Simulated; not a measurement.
Debugging a ladder of methods at one geometry of CH6GeOS, SMILES OC[S][GeH3] (the DFT code, driven from Python).

Script `ch6geos_methods.py`:
```python
"""CH6GeOS at several levels of theory."""

import logging
import sys
import warnings

import dft
from ase import Atoms

logging.basicConfig(stream=sys.stdout, format="%(name)s: %(message)s")
log = logging.getLogger("run")
log.setLevel(logging.INFO)

BASIS_SET = "def2-SVP"

warnings.simplefilter("ignore", dft.DeckWarning)

atoms = Atoms(["O", "C", "S", "Ge", "H", "H", "H", "H", "H", "H"], positions=[
    (-0.6084, 1.6026, -1.7891),
    (-0.1708, 0.9463, -0.6925),
    (-0.4999, -0.8336, -0.9201),
    (0.5573, -1.3636, 1.0289),
    (-1.6448, 1.5986, -1.7597),
    (0.9249, 1.1467, -0.6135),
    (-0.6316, 1.3153, 0.2424),
    (0.4618, -2.8938, 1.2203),
    (-0.2702, -0.6598, 2.2333),
    (1.9647, -0.9097, 1.0531),
])
ch6geos = dft.Crystal.molecule_from_ase(atoms)

base = ch6geos.calculation().basis(gaussian=BASIS_SET)

methods = ["mp2", "ccsd", "ccsd_t"]
reports = [base.correlation(m).report for m in methods]
log.info(f"Hartree-Fock reference {reports[0]['reference_energy_ev'] / 27.211386246:.6f} Ha")
best = reports[-1]["free_energy_ev"] - reports[-1]["reference_energy_ev"]
for method, each in zip(methods, reports):
    gained = each["free_energy_ev"] - each["reference_energy_ev"]
    log.info(f"{method:8s} total {each['free_energy_ev'] / 27.211386246:.6f} Ha  correlation {gained:9.4f} eV  ({100 * gained / best:.1f} % of the last)")
```

Running `python ch6geos_methods.py` prints:
```text
Traceback (most recent call last):
  File "ch6geos_methods.py", line 35, in <module>
    reports = [base.correlation(m).report for m in methods]
               ^^^^^^^^^^^^^^^^^^^^^^^^^^
AttributeError: 'Calculation' object has no attribute 'report'
```

Why does it end like this?

The fault: the calculation is never run. Mended:

```diff
--- before
+++ after
@@ -34,3 +34,3 @@
 methods = ["mp2", "ccsd", "ccsd_t"]
-reports = [base.correlation(m).report for m in methods]
+reports = [base.correlation(m).run(threads=1, backend="cpu").report for m in methods]
 log.info(f"Hartree-Fock reference {reports[0]['reference_energy_ev'] / 27.211386246:.6f} Ha")
```

After the fix:

`python ch6geos_methods.py` gives:
```text
run: Hartree-Fock reference -2588.621777 Ha
run: mp2      total -2589.319274 Ha  correlation  -18.9799 eV  (91.9 % of the last)
run: ccsd     total -2589.359629 Ha  correlation  -20.0780 eV  (97.3 % of the last)
run: ccsd_t   total -2589.380378 Ha  correlation  -20.6426 eV  (100.0 % of the last)
```

Reading the output:
- Total energies depend on the basis set; only differences at equal settings carry meaning.
- The geometry is a force-field or estimated start, not a minimum of this method, and the basis set is short of its limit. A lower total doesn't mark the better method: functionals have no common bound, and MP2 and coupled cluster aren't variational.
- Inner cores stay frozen; a filled d shell under the valence of the heavier atoms is correlated with it.
- Finished in 34 s on 1 thread of Arm Neoverse V2, on a shared host, peak memory 0.56 GiB.
